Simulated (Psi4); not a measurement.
# TlCl (SMILES [Cl][Tl]) at wB97X-D/def2-SVP (core potential, sweep point 3)

Aim: the vertical electron affinity of TlCl at wB97X-D/def2-SVP (core potential, sweep point 3), from 2 runs. Input form: a Python script.

The calculation is run with Psi4 1.11.

4 further runs of the same task are left out: 4 set aside as unsound or not needed.

### 1 The structure to begin with

TlCl: 2 atoms, total charge 0, spin state singlet. As SMILES, `[Cl][Tl]`. The bond length is the measured one.

Bond lengths: Cl1–Tl2 2.485 Å.

### 2 A single-point energy at wB97X-D/def2-SVP (core potential, sweep point 3)

File run.py:

```python
import psi4

psi4.set_memory(1600000000)
psi4.set_num_threads(1)
psi4.set_output_file('psi4.out', False)

geom = psi4.geometry("""
0 1
Cl     0.00000000     0.00000000     0.00000000
Tl     0.00000000     0.00000000     4.69564061
units bohr
symmetry c1
""")

options = {'basis': 'def2-SVP', 'puream': True, 'scf_type': 'pk', 'dft_radial_points': 35, 'dft_spherical_points': 110}
psi4.set_options(options)

E, wfn = psi4.energy('wb97x-d', return_wfn=True)
print(f'total energy {E:.8f} hartree = {E * 27.211386:.5f} eV')
for k, v in sorted(psi4.core.scalar_variables().items()):
    print(f'{k:45s} {v:18.10f}')
```

The run is started by

```sh
$ python run.py
```

psi4.out:

```text
[...]
    !!!  WARNING: ECP capability is in beta. Please check occupations closely.  !!!
[...]
  Running in c1 symmetry.
[...]
  Nuclear repulsion =   76.027965010720877
[...]
  Multiplicity = 1
[...]
  Nalpha       = 19
  Nbeta        = 19
[...]
    Number of basis functions: 44
[...]
   @RKS iter   1:  -632.68173712185751   -1.26933e+00   7.00614e-03 DIIS/ADIIS
[...]
   @RKS iter   7:  -632.74081607300911   -8.24962e-08   9.43049e-07 DIIS
[...]
    Orbital Energies [Eh]
    ---------------------
    Doubly Occupied:
       1A   -101.613055     2A     -9.515908     3A     -7.264005
       4A     -7.261170     5A     -7.261170     6A     -5.148711
       7A     -3.102047     8A     -3.102047     9A     -3.094414
      10A     -0.840790    11A     -0.737310    12A     -0.737245
      13A     -0.731376    14A     -0.731376    15A     -0.724217
      16A     -0.488552    17A     -0.348521    18A     -0.348520
      19A     -0.330707
[...]
  @RKS Final Energy:  -632.74081607300911
   => Energetics <=
    Nuclear Repulsion Energy =             76.0279650107208766
    One-Electron Energy =               -1089.8403093223366795
    Two-Electron Energy =                 411.9822229087021128
    DFT Exchange-Correlation Energy =     -30.9105998831472455
    Empirical Dispersion Energy =          -0.0000947869481980
    VV10 Nonlocal Energy =                  0.0000000000000000
    Total Energy =                       -632.7408160730091140
[...]
 Multipole Moments:
 ------------------------------------------------------------------------------------
     Multipole            Electronic (a.u.)      Nuclear  (a.u.)        Total (a.u.)
 ------------------------------------------------------------------------------------
 L = 1.  Multiply by 2.5417464519 to convert [e a0] to [Debye]
 Dipole X            :         -0.0000003            0.0000000           -0.0000003
 Dipole Y            :          0.0000000            0.0000000            0.0000000
 Dipole Z            :         55.4222327          -53.8212269            1.6010058
 Magnitude           :                                                    1.6010058
[...]
```

On the terminal:

```text
total energy -632.74081607 hartree = -17217.75458 eV
CURRENT ENERGY                                   -632.7408160730
CURRENT REFERENCE ENERGY                         -632.7408160730
DD SOLVATION ENERGY                                 0.0000000000
DFT FUNCTIONAL TOTAL ENERGY                      -632.7407212861
DFT TOTAL ENERGY                                 -632.7408160730
DFT VV10 ENERGY                                     0.0000000000
DFT XC ENERGY                                     -30.9105998831
DISPERSION CORRECTION ENERGY                       -0.0000947869
GRID ELECTRONS ALPHA                               18.9995884050
GRID ELECTRONS BETA                                18.9995884050
GRID ELECTRONS TOTAL                               37.9991768101
NUCLEAR REPULSION ENERGY                           76.0279650107
ONE-ELECTRON ENERGY                             -1089.8403093223
PCM POLARIZATION ENERGY                             0.0000000000
PE ENERGY                                           0.0000000000
SCF ITERATION ENERGY                             -632.7408160730
SCF ITERATIONS                                      7.0000000000
SCF TOTAL ENERGY                                 -632.7408160730
TWO-ELECTRON ENERGY                               411.9822229087
WB97X-D DISPERSION CORRECTION ENERGY               -0.0000947869
XC GRID RADIAL POINTS                              35.0000000000
XC GRID SPHERICAL POINTS                          110.0000000000
XC GRID TOTAL POINTS                             7163.0000000000
```

It took 1.6 s on 1 thread of Intel Xeon 6975P-C (Granite Rapids), shared host; peak memory 0.2 GiB.

### 3 The doublet anion, same level

File job.py:

```python
import psi4

psi4.set_memory('1600 MB')
psi4.set_num_threads(1)
psi4.core.set_output_file('run.log', False)

mol = psi4.geometry("""
-1 2
Cl     0.00000000     0.00000000     0.00000000
Tl     0.00000000     0.00000000     4.69564061
units bohr
symmetry c1
""")

psi4.set_options({
    'basis': 'def2-SVP',
    'reference': 'uks',
    'puream': True,
    'scf_type': 'pk',
    'dft_radial_points': 35,
    'dft_spherical_points': 110,
    'maxiter': 150,
})

result = psi4.energy("WB97X-D")
print(f'total energy {result:.8f} hartree = {result * 27.211386:.5f} eV')
```

The run is started by

```sh
$ python job.py
```

run.log:

```text
[...]
    !!!  WARNING: ECP capability is in beta. Please check occupations closely.  !!!
[...]
  Running in c1 symmetry.
[...]
  Nuclear repulsion =   76.027965010720877
[...]
  Multiplicity = 2
[...]
  Nalpha       = 20
  Nbeta        = 19
[...]
    Number of basis functions: 44
[...]
   @UKS iter   1:  -632.63371909712464   -1.22131e+00   8.43957e-03 ADIIS/DIIS
[...]
   @UKS iter   8:  -632.73209616128054   -1.02080e-07   8.38102e-07 DIIS
[...]
   @S^2 Observed:                7.511347886E-01
[...]
    Orbital Energies [Eh]
    ---------------------
    Alpha Occupied:
       1A   -101.419027     2A     -9.322292     3A     -7.070306
       4A     -7.068114     5A     -7.067595     6A     -4.917825
       7A     -2.873242     8A     -2.866702     9A     -2.863693
      10A     -0.649603    11A     -0.505131    12A     -0.505110
      13A     -0.501854    14A     -0.496888    15A     -0.495399
      16A     -0.281753    17A     -0.166210    18A     -0.164804
      19A     -0.135942    20A      0.020444
    Alpha Virtual:
      21A      0.182353    22A      0.241159    23A      0.396144
      24A      0.423019    25A      0.423502    26A      0.453665
[...]
  @UKS Final Energy:  -632.73209616128054
   => Energetics <=
    Nuclear Repulsion Energy =             76.0279650107208766
    One-Electron Energy =               -1097.8708439474412444
    Two-Electron Energy =                 420.0984687752507512
    DFT Exchange-Correlation Energy =     -30.9875912128627178
    Empirical Dispersion Energy =          -0.0000947869481980
    VV10 Nonlocal Energy =                  0.0000000000000000
    Total Energy =                       -632.7320961612806514
[...]
 Multipole Moments:
 ------------------------------------------------------------------------------------
     Multipole            Electronic (a.u.)      Nuclear  (a.u.)        Total (a.u.)
 ------------------------------------------------------------------------------------
 L = 1.  Multiply by 2.5417464519 to convert [e a0] to [Debye]
 Dipole X            :         -0.0000004            0.0000000           -0.0000004
 Dipole Y            :         -0.0000003            0.0000000           -0.0000003
 Dipole Z            :         55.0113043          -53.8212269            1.1900774
 Magnitude           :                                                    1.1900774
[...]
```

On the terminal:

```text
total energy -632.73209616 hartree = -17217.51730 eV
```

Wall time 1.6 s (1 thread of Intel Xeon 6975P-C (Granite Rapids), shared host); peak memory 0.21 GiB.

### 4 What came out

At wB97X-D/def2-SVP (core potential, sweep point 3):

| quantity | value |
| --- | --- |
| singlet TlCl: total energy | -632.74082 Eh |
| singlet TlCl: dipole moment | 4.07 D |
| singlet TlCl: HOMO energy | -9.00 eV |
| singlet TlCl: LUMO energy | -0.07 eV |
| singlet TlCl: HOMO–LUMO gap | 8.93 eV |
| singlet TlCl: dispersion energy | -0.25 kJ/mol |
| doublet anion: total energy | -632.73210 Eh |
| doublet anion: HOMO energy (highest over α and β) | 0.56 eV |
| doublet anion: LUMO energy (lowest over α and β) | 4.93 eV |
| doublet anion: dispersion energy | -0.25 kJ/mol |
| doublet anion: ⟨S²⟩ | 0.751 |
| vertical electron affinity (to the doublet anion) | -0.237 eV |

The anion lies 0.24 eV (5.5 kcal/mol) above the neutral: the electron isn't bound at this level, and such a value depends on the basis. Without diffuse functions anions come out too high. The HOMO (doublet anion) lies at positive energy, 0.56 eV; only total energies tell whether the electron is bound.
